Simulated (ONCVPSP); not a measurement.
# Pseudopotential generation for Co: ONCV, PBEsol

Do these settings give a usable potential? It is generated, then checked for transferability, scattering, ghosts and hardness.

Method: ONCVPSP 4.0.1.1 (patched build), PBEsol, scalar-relativistic.

**1. Starting point**

Typed settings, in words:

```json
{
  "element": "cobalt (Co, Z = 27)",
  "type": "optimised norm-conserving Vanderbilt (ONCV)",
  "frozen core": "[Ar]",
  "valence charge": "9",
  "reference configuration": "3d7 4s1.5 4p0.5",
  "partial waves": "4s: rc 1.90 bohr, ncon 4, nbas 7, qcut 4.4 1/bohr, 3 projectors, debl 3.1 Ha; 4p: rc 3.45 bohr, ncon 4, nbas 8, qcut 2 1/bohr, 2 projectors, debl 3.2 Ha; 3d: rc 1.25 bohr, ncon 5, nbas 10, qcut 10.4 1/bohr, 2 projectors, debl 3.9 Ha",
  "local potential": "polynomial inside 1.05 bohr (lpopt 5, dvloc0 6 Ha)",
  "core correction": "Teter function, parameters optimised by the program"
}
```

**2. Generation**

Co.dat reads:

```
# ATOM AND REFERENCE CONFIGURATION
# atsym  z   nc   nv     iexc    psfile
  Co 27.00    5    3  -116133      upf
#
#   n    l    f
    1    0    2.00
    2    0    2.00
    2    1    6.00
    3    0    2.00
    3    1    6.00
    3    2    7.00
    4    0    1.50
    4    1    0.50
#
# PSEUDOPOTENTIAL AND OPTIMIZATION
# lmax
    2
#
#   l,   rc,      ep,       ncon, nbas, qcut
    0    1.90    0.00    4    7    4.40
    1    3.45    0.00    4    8    2.00
    2    1.25    0.00    5   10   10.40
#
# LOCAL POTENTIAL
# lloc, lpopt,  rc(5),   dvloc0
    4    5    1.05    6.00
#
# VANDERBILT-KLEINMAN-BYLANDER PROJECTORs
# l, nproj, debl
    0    3    3.10
    1    2    3.20
    2    2    3.90
#
# MODEL CORE CHARGE
# icmod, fcfact, rcfact
    4    0.75    0.00
#
# LOG DERIVATIVE ANALYSIS
# epsh1, epsh2, depsh
   -2.00    5.00    0.02
#
# OUTPUT GRID
# rlmax, drl
    6.00    0.01
#
# TEST CONFIGURATIONS
# ncnf
    4
# nvcnf
#   n    l    f
    3
    3    2    7.00
    4    0    2.00
    4    1    0.00
#
    3
    3    2    7.00
    4    0    1.00
    4    1    0.00
#
    3
    3    2    7.00
    4    0    0.00
    4    1    0.00
#
    3
    3    2    5.00
    4    0    0.00
    4    1    0.00
#
```

Launch:

```
$ oncvpsp.x < Co.dat > Co.out
```

The output, Co.out (without the consistency checks and plot data):

```text
ONCVPSP  (Optimized Norm-Conservinng Vanderbilt PSeudopotential)
scalar-relativistic version 4.0.1.1, modified

#   n    l    f        energy (Ha)
    1    0    2.00    -2.7879963E+02
    2    0    2.00    -3.3037394E+01
    2    1    6.00    -2.8310784E+01
    3    0    2.00    -3.7890758E+00
    3    1    6.00    -2.4431557E+00
    3    2    7.00    -3.3707488E-01
    4    0    1.50    -2.2424926E-01
    4    1    0.50    -6.3034604E-02

Reference configufation results
  iterations    34
  all-electron total energy (Ha)   -1.39182273D+03

Begin loop to  construct optimized pseudo wave functions
and semi-local pseudopoentials for all angular momenta

   Wellstate for l =  0  n =  6
     eigenvalue =   2.8758
     asymptotic potential =   3.3758
     half-point radius =  3.5190

   Wellstate for l =  0  n =  7
     eigenvalue =   5.9758
     asymptotic potential =   6.4758
     half-point radius =  3.2932

Calculating optimized projector #   1

 for l=   0

    Fraction of norm inside rc  0.191764
    Optimizing pswf for qcut=   4.41 a_B^-1,  ecut=   9.70 Ha
    Residual kinetic energy error=  7.14D-05 Ha

    Energy error per electron        Cutoff
         Ha          eV             Ha
         0.01000     0.27211        3.12
         0.00100     0.02721        4.89
         0.00010     0.00272        7.51
         0.00001     0.00027       32.23

Calculating optimized projector #   2

 for l=   0

    Fraction of norm inside rc  0.122254
    Optimizing pswf for qcut=   4.41 a_B^-1,  ecut=   9.70 Ha
    Residual kinetic energy error=  2.71D-03 Ha

    Energy error per electron        Cutoff
         Ha          eV             Ha
         0.01000     0.27211        8.25
         0.00100     0.02721       11.67
         0.00010     0.00272       36.46
         0.00001     0.00027       47.17

Calculating optimized projector #   3

 for l=   0

    Fraction of norm inside rc  0.104695
    Optimizing pswf for qcut=   4.41 a_B^-1,  ecut=   9.70 Ha
    Residual kinetic energy error=  8.08D-02 Ha

    Energy error per electron        Cutoff
         Ha          eV             Ha
         0.01000     0.27211       11.27
         0.00100     0.02721       15.97
         0.00010     0.00272       44.59
         0.00001     0.00027       65.37

   Wellstate for l =  1  n =  8
     eigenvalue =   3.1370
     asymptotic potential =   3.6370
     half-point radius =  5.8864

Calculating optimized projector #   1

 for l=   1

    Fraction of norm inside rc  0.406408
    Optimizing pswf for qcut=   2.00 a_B^-1,  ecut=   2.00 Ha
    Residual kinetic energy error=  3.52D-05 Ha

    Energy error per electron        Cutoff
         Ha          eV             Ha
         0.01000     0.27211        0.76
         0.00100     0.02721        1.29
         0.00010     0.00272        1.76
         0.00001     0.00027        3.45

Calculating optimized projector #   2

 for l=   1

    Fraction of norm inside rc  0.180091
    Optimizing pswf for qcut=   2.00 a_B^-1,  ecut=   2.00 Ha
    Residual kinetic energy error=  5.61D-01 Ha

    Energy error per electron        Cutoff
         Ha          eV             Ha
         0.01000     0.27211       22.15
         0.00100     0.02721       28.06
         0.00010     0.00272       39.51
         0.00001     0.00027       64.67

   Wellstate for l =  2  n =  5
     eigenvalue =   3.5629
     asymptotic potential =   4.0629
     half-point radius =  2.5858

Calculating optimized projector #   1

 for l=   2

    Fraction of norm inside rc  0.710955
    Optimizing pswf for qcut=  10.41 a_B^-1,  ecut=  54.22 Ha
    Residual kinetic energy error=  1.26D-03 Ha

    Energy error per electron        Cutoff
         Ha          eV             Ha
         0.01000     0.27211       46.03
         0.00100     0.02721       56.86
         0.00010     0.00272      219.83
         0.00001     0.00027      251.60

Calculating optimized projector #   2

 for l=   2

    Fraction of norm inside rc  0.097902
    Optimizing pswf for qcut=  10.41 a_B^-1,  ecut=  54.22 Ha
    Residual kinetic energy error=  3.42D-03 Ha

    Energy error per electron        Cutoff
         Ha          eV             Ha
         0.01000     0.27211       49.02
         0.00100     0.02721       79.41
         0.00010     0.00272      260.04
         0.00001     0.00027      301.29

Construct Vanderbilt / Kleinmman-Bylander projectors

B matrix Hermiticity error, ll=   0
   1   2   -1.3903E-04
   1   3    2.0590E-04
   2   3    1.7602E-04

  Orthonormal projector coefficients  4.3241E+00 -3.4761E+00  2.1792E+00

B matrix Hermiticity error, ll=   1
   1   2   -2.9311E-05

  Orthonormal projector coefficients  1.1165E+01  1.1185E+00

B matrix Hermiticity error, ll=   2
   1   2   -3.8859E-04

  Orthonormal projector coefficients -1.4835E+01 -5.1903E+00

Model core correction analysis
  based on d2Exc/dn_idn_j

d2excae - all-electron derivatives

   -2.634397D-02   -7.366353D-03   -3.008829D-03
   -7.364427D-03   -3.333261D-02   -2.556432D-02
   -3.007302D-03   -2.555530D-02   -3.256567D-02

d2excps - pseudofunction derivatives with no core correction

   -4.811459D-02   -8.109374D-03   -3.319230D-03
   -8.107217D-03   -3.397917D-02   -2.554205D-02
   -3.317753D-03   -2.553367D-02   -3.239688D-02

rms 2nd derivative error    7.270214E-03

rmatch, rhocmatch    1.1505    3.1296

Coarse scan for minimum error
  matrix elements: rms 2nd-derivative errors (mHa)
  column index : amplitude prefactor to rhocmatch
  row index : scale prefactor to rmatch

         1.500  2.000  2.500  3.000  3.500  4.000  4.500  5.000  5.500  6.000

  1.0    6.459  6.228  6.005  5.790  5.581  5.379  5.184  4.996  4.815  4.640
  1.1    6.227  5.932  5.650  5.382  5.124  4.877  4.641  4.415  4.199  3.992
  1.2    5.981  5.622  5.284  4.965  4.662  4.375  4.102  3.843  3.597  3.363
  1.3    5.730  5.311  4.921  4.557  4.215  3.893  3.591  3.305  3.036  2.782
  1.4    5.482  5.009  4.574  4.173  3.799  3.452  3.128  2.825  2.542  2.276
  1.5    5.245  4.727  4.257  3.828  3.435  3.074  2.742  2.438  2.159  1.907
  1.6    5.028  4.476  3.985  3.546  3.153  2.802  2.491  2.219  1.989  1.801
  1.7    4.841  4.277  3.789  3.369  3.010  2.711  2.471  2.290  2.167  2.100
  1.8    4.706  4.159  3.713  3.358  3.086  2.895  2.778  2.728  2.736  2.790
  1.9    4.649  4.168  3.818  3.582  3.448  3.400  3.423  3.501  3.619  3.766

Nelder-Mead iteration
 converged in  21 steps
amplitude prefactor, scale prefactor
   18.6627    1.1740

Optimized Teter model core charge

d2excps - pseudofunction derivatives with core correction

   -2.636731D-02   -7.298205D-03   -3.034436D-03
   -7.296515D-03   -3.356362D-02   -2.541632D-02
   -3.032928D-03   -2.540736D-02   -3.235889D-02

rms 2nd derivative error    1.295402E-04

Pseudoatom total energy  -28.878474

Diagnostic tests using Vanderbilt-Kleinman-Bylander pseudopotentials
  1 or more projectors used as specified by nproj input data

   l    rcore       rmatch      e in        delta e   norm test  slope test

   0   1.9015644   1.9593001  -0.2242493  -0.0000001   1.0000292   1.0000223
run_diag: lschvkbbe ERROR   2   2   0  60  2.87575073E+00  2.53817565E+00
   0   1.9015644   1.9593001   2.8757507  -0.3375751   0.7210045   0.3155976
run_diag: lschvkbbe ERROR   3   2   0  60  5.97575074E+00  5.32817566E+00
   0   1.9015644   1.9593001   5.9757507  -0.6475751   0.5517955   0.1400221

   1   3.4586700   3.5636827  -0.0630346  -0.0000001   0.9999943   0.9999983
run_diag: lschvkbbe ERROR   2   4   1  60  3.13696540E+00  2.77326886E+00
   1   3.4586700   3.5636827   3.1369654  -0.3636965   0.8076743   0.4161043

   2   1.2509859   1.2889685  -0.3370749  -0.0000034   1.0001030   1.0001135
   2   1.2509859   1.2889685   3.5629251   0.0001164   1.0002164   1.0002164

 Testing for bound ghosts
   n   l    E NL Schr. Eq   E Basis Diag.   E Cutoff

       0                       -4.134293     71.84  WARNING - GHOST(-)
   1   0       -0.224249       -0.208307     71.84

   2   1       -0.063035       -0.060777     25.19

   3   2       -0.337078       -0.330645    354.12

 Testing for highly-localized positive-energy ghosts
       l    <radius>/rc     E Basis Diag.   E Cutoff

Test configuration 0

   n   l     f        eae           eps        diff
   1   0  2.0000 -278.79963066
   2   0  2.0000  -33.03739359
   2   1  6.0000  -28.31078388
   3   0  2.0000   -3.78907584
   3   1  6.0000   -2.44315571
   3   2  7.0000   -0.33707488   -0.33707826   -3.37D-06
   4   0  1.5000   -0.22424926   -0.22424932   -5.96D-08
   4   1  0.5000   -0.06303460   -0.06303468   -7.57D-08

    Total energies and differences
      AE_ref= -1.39182273D+03  AE_tst= -1.39182273D+03  dif=  0.00D+00
      PS_ref= -2.88784742D+01  PS_tst= -2.88784742D+01  dif= -3.20D-14
      PSP excitation error=  3.20D-14

Test configuration 1

   n   l     f        eae           eps        diff
   1   0  2.0000 -278.76397181
   2   0  2.0000  -33.00363803
   2   1  6.0000  -28.27691133
   3   0  2.0000   -3.75348965
   3   1  6.0000   -2.40746673
   3   2  7.0000   -0.30244096   -0.30316904   -7.28D-04
   4   0  2.0000   -0.20173199   -0.20170287    2.91D-05

    Total energies and differences
      AE_ref= -1.39182273D+03  AE_tst= -1.39190198D+03  dif= -7.92D-02
      PS_ref= -2.88784742D+01  PS_tst= -2.89577529D+01  dif= -7.93D-02
      PSP excitation error=  2.90D-05

Test configuration 2

   n   l     f        eae           eps        diff
   1   0  2.0000 -279.09026526
   2   0  2.0000  -33.32272460
   2   1  6.0000  -28.59660549
   3   0  2.0000   -4.07783580
   3   1  6.0000   -2.73232393
   3   2  7.0000   -0.62431928   -0.62308050    1.24D-03
   4   0  1.0000   -0.46887389   -0.46949644   -6.23D-04

    Total energies and differences
      AE_ref= -1.39182273D+03  AE_tst= -1.39156955D+03  dif=  2.53D-01
      PS_ref= -2.88784742D+01  PS_tst= -2.86250335D+01  dif=  2.53D-01
      PSP excitation error= -2.59D-04

Test configuration 3

   n   l     f        eae           eps        diff
   1   0  2.0000 -279.46978424
   2   0  2.0000  -33.69111342
   2   1  6.0000  -28.96592460
   3   0  2.0000   -4.45274465
   3   1  6.0000   -3.10755214
   3   2  7.0000   -0.99352301   -0.98915895    4.36D-03

    Total energies and differences
      AE_ref= -1.39182273D+03  AE_tst= -1.39095592D+03  dif=  8.67D-01
      PS_ref= -2.88784742D+01  PS_tst= -2.80104205D+01  dif=  8.68D-01
      PSP excitation error= -1.24D-03

Test configuration 4

psatom: WARNING lschvkbb convergence error n,l,iter=   2   1   3
ea(ii),et,emin,emax -6.303468E-02 -6.933815E-02 -6.933815E-02 -6.933815E-02
run_config: WARNING for fully non-local PS atom, stg. 1
 WARNING no output for configuration 5
```

Run time: 5.8 s. Hardware: 1 thread of Intel Xeon 6975P-C, shared host.

Partial waves on a coarse radial grid (AE all-electron, PS pseudo):

| r (bohr) | 4p AE | 4p PS | 3d AE | 3d PS |
| --- | --- | --- | --- | --- |
| 0.173 | 0.0942 | 0.0046 | 0.2493 | 0.0717 |
| 0.345 | -0.0686 | 0.0180 | 0.6734 | 0.4176 |
| 0.518 | -0.1727 | 0.0397 | 0.9047 | 0.8721 |
| 0.690 | -0.1667 | 0.0686 | 0.9529 | 1.0709 |
| 0.862 | -0.0987 | 0.1035 | 0.9040 | 0.9814 |
| 1.035 | -0.0073 | 0.1435 | 0.8163 | 0.8232 |
| 1.208 | 0.0860 | 0.1870 | 0.7194 | 0.7194 |
| 1.380 | 0.1715 | 0.2319 | 0.6270 | 0.6269 |
| 1.553 | 0.2465 | 0.2770 | 0.5427 | 0.5427 |
| 1.725 | 0.3097 | 0.3202 | 0.4690 | 0.4689 |
| 1.898 | 0.3623 | 0.3608 | 0.4046 | 0.4046 |
| 2.070 | 0.4046 | 0.3972 | 0.3494 | 0.3493 |
| 2.242 | 0.4381 | 0.4291 | 0.3018 | 0.3018 |
| 2.415 | 0.4638 | 0.4560 | 0.2606 | 0.2606 |
| 2.588 | 0.4826 | 0.4772 | 0.2252 | 0.2252 |
| 2.760 | 0.4952 | 0.4923 | 0.1948 | 0.1948 |
| 2.932 | 0.5027 | 0.5015 | 0.1686 | 0.1686 |
| 3.105 | 0.5057 | 0.5054 | 0.1458 | 0.1458 |
| 3.278 | 0.5048 | 0.5048 | 0.1261 | 0.1261 |
| 3.450 | 0.5007 | 0.5007 | 0.1092 | 0.1092 |
| 3.623 | 0.4939 | 0.4939 | 0.0944 | 0.0944 |
| 3.795 | 0.4849 | 0.4850 | 0.0817 | 0.0817 |
| 3.968 | 0.4741 | 0.4741 | 0.0707 | 0.0707 |
| 4.140 | 0.4619 | 0.4619 | 0.0612 | 0.0612 |
| 4.312 | 0.4487 | 0.4487 | 0.0530 | 0.0530 |
| 4.485 | 0.4345 | 0.4345 | 0.0458 | 0.0458 |

Densities times 4π (e/bohr³); a dash where the program caps the true core:

| r (bohr) | pseudo valence | true core | model core |
| --- | --- | --- | --- |
| 0.173 | 1.206 | – | 55.45 |
| 0.518 | 19.86 | 39.22 | 36.44 |
| 0.862 | 9.134 | 12.67 | 15.22 |
| 1.208 | 2.604 | 2.33 | 3.624 |
| 1.553 | 1.02 | 0.3843 | 0.3837 |
| 1.898 | 0.489 | 0.06319 | 0.005241 |
| 2.242 | 0.269 | 0.0107 | 0.001235 |
| 2.588 | 0.1588 | 0.001843 | 7.698e-05 |
| 2.932 | 0.09744 | 0.0003286 | 5.512e-05 |
| 3.278 | 0.06064 | 5.913e-05 | 4.05e-06 |
| 3.623 | 0.03818 | 1.089e-05 | 5.752e-06 |
| 3.968 | 0.02424 | 2.011e-06 | 4.07e-07 |
| 4.312 | 0.01555 | 4e-07 | 0 |

**3. The configuration tests of the same run**

1 test gave no usable energy difference (3d5 4s0 4p0).

Excitation and ionisation energies from 3d7 4s1.5 4p0.5, with the error of the potential.

```tsv
valence configuration	charge	ΔE all-electron (eV)	error AE − PS (meV)
3d7 4s2 4p0	0	-2.156	+0.8
3d7 4s1 4p0	+1	6.889	-7.0
3d7 4s0 4p0	+2	23.587	-34
```

**4. Logarithmic derivatives**

Taken from the files of the generation run. The phase is arctan(r·R′/R) of the radial function R, unwrapped, with energies in Ha. A pole is an energy at which the radial function vanishes at the test radius. The pseudo phase is shifted by a multiple of π to meet the all-electron one at the reference energy. Levels narrower than the energy grid can be missing from the poles. The last column is the largest difference on the grid between −0.5 and +0.5 Ha.

```tsv
channel	radius (bohr)	reference (Ha)	poles AE	poles PS	window around the reference with phases within 0.05 rad (Ha)	largest difference near zero (rad)
s	1.92	-0.22	2.47	2.47	the whole range	0.000
p	3.50	-0.06	0.35, 2.32	0.55, 2.29, 3.50	-0.2 to 0.2	0.084
d	1.27	-0.34	0.77	0.77	the whole range	0.000
```

Phases (rad) along the scan:

| E (Ha) | p AE | p PS | d AE | d PS |
| --- | --- | --- | --- | --- |
| -1.98 | 1.396 | 1.411 | 0.750 | 0.751 |
| -1.62 | 1.371 | 1.391 | 0.511 | 0.512 |
| -1.26 | 1.333 | 1.360 | 0.104 | 0.105 |
| -0.90 | 1.265 | 1.302 | -0.455 | -0.455 |
| -0.54 | 1.088 | 1.148 | -0.926 | -0.926 |
| -0.18 | -0.126 | -0.073 | -1.216 | -1.216 |
| 0.18 | -1.435 | -1.397 | -1.392 | -1.392 |
| 0.54 | -1.690 | -1.568 | -1.512 | -1.511 |
| 0.90 | -2.102 | -1.648 | -1.601 | -1.601 |
| 1.26 | -4.153 | -1.733 | -1.677 | -1.676 |
| 1.62 | -4.544 | -2.060 | -1.746 | -1.746 |
| 1.98 | -4.652 | -4.547 | -1.816 | -1.815 |
| 2.34 | -4.715 | -4.726 | -1.892 | -1.892 |
| 2.70 | -4.775 | -4.794 | -1.983 | -1.983 |
| 3.06 | -4.865 | -4.867 | -2.100 | -2.100 |
| 3.42 | -5.175 | -7.642 | -2.259 | -2.259 |
| 3.78 | -7.309 | -7.985 | -2.490 | -2.490 |
| 4.14 | -7.680 | -8.071 | -2.820 | -2.820 |
| 4.50 | -7.768 | -8.189 | -3.230 | -3.228 |
| 4.86 | -7.812 | -8.445 | -3.615 | -3.612 |

**5. Convergence and ghost test**

Read off the output, the cutoffs (Ha) at which the residual kinetic energy of the hardest occupied pseudo-wave falls to 1 and 0.1 mHa per electron: 57 Ha and 220 Ha.

The program's own ghost test: GHOST(-) flagged for s at -112.5 eV; no localised positive-energy state flagged.

Cutoff (Ha) at which the first wave of each channel reaches a given error (Ha per electron):

| error | s | p | d |
| --- | --- | --- | --- |
| 1.0e-02 | 3.1 | 0.8 | 46.0 |
| 3.2e-03 | 4.0 | 1.1 | 50.3 |
| 1.0e-03 | 4.9 | 1.3 | 56.9 |
| 3.2e-04 | 5.7 | 1.5 | 140.6 |
| 1.0e-04 | 7.5 | 1.8 | 219.8 |
| 3.2e-05 | 25.6 | 2.1 | 238.7 |
| 1.0e-05 | 32.2 | 3.5 | 251.6 |

**6. Outcome**

```
                                                quantity                                       value
  cutoffs for 1 and 0.1 mHa per electron, occupied waves                            57 Ha and 220 Ha
                                            bound ghosts                             s at -112.50 eV
                                          GHOST(+) flags                          none at low energy
                            largest test error (AE − PS)  -34 meV, for 3d7 4s0 4p0 (1 test unsolved)
largest phase difference near zero energy, channels read                                   0.084 rad
 rms error of d²Exc/dn², without and with the model core                           7.27 and 0.13 mHa
```

What this shows: It has a bound ghost (s), a state that the atom doesn't have, and that rules the file out. The worst unpolarised test, 3d7 4s0 4p0, is off by 34 meV on 23.6 eV; by total energies transferability rates as fair where solved. Of the tests 1 gave no usable energy difference, which is a warning in itself. It counts as hard, with 57 Ha needed at the looser tolerance. The tighter tolerance needs 220 Ha, and converged work needs a cutoff nearer that. At the looser tolerance the 3d wave is the slowest; 4s needs 5 Ha. Near zero energy the largest phase difference among the channels read is 0.08 rad, in the p channel (at the energies tabulated). All of this concerns the isolated atom, not yet a solid.
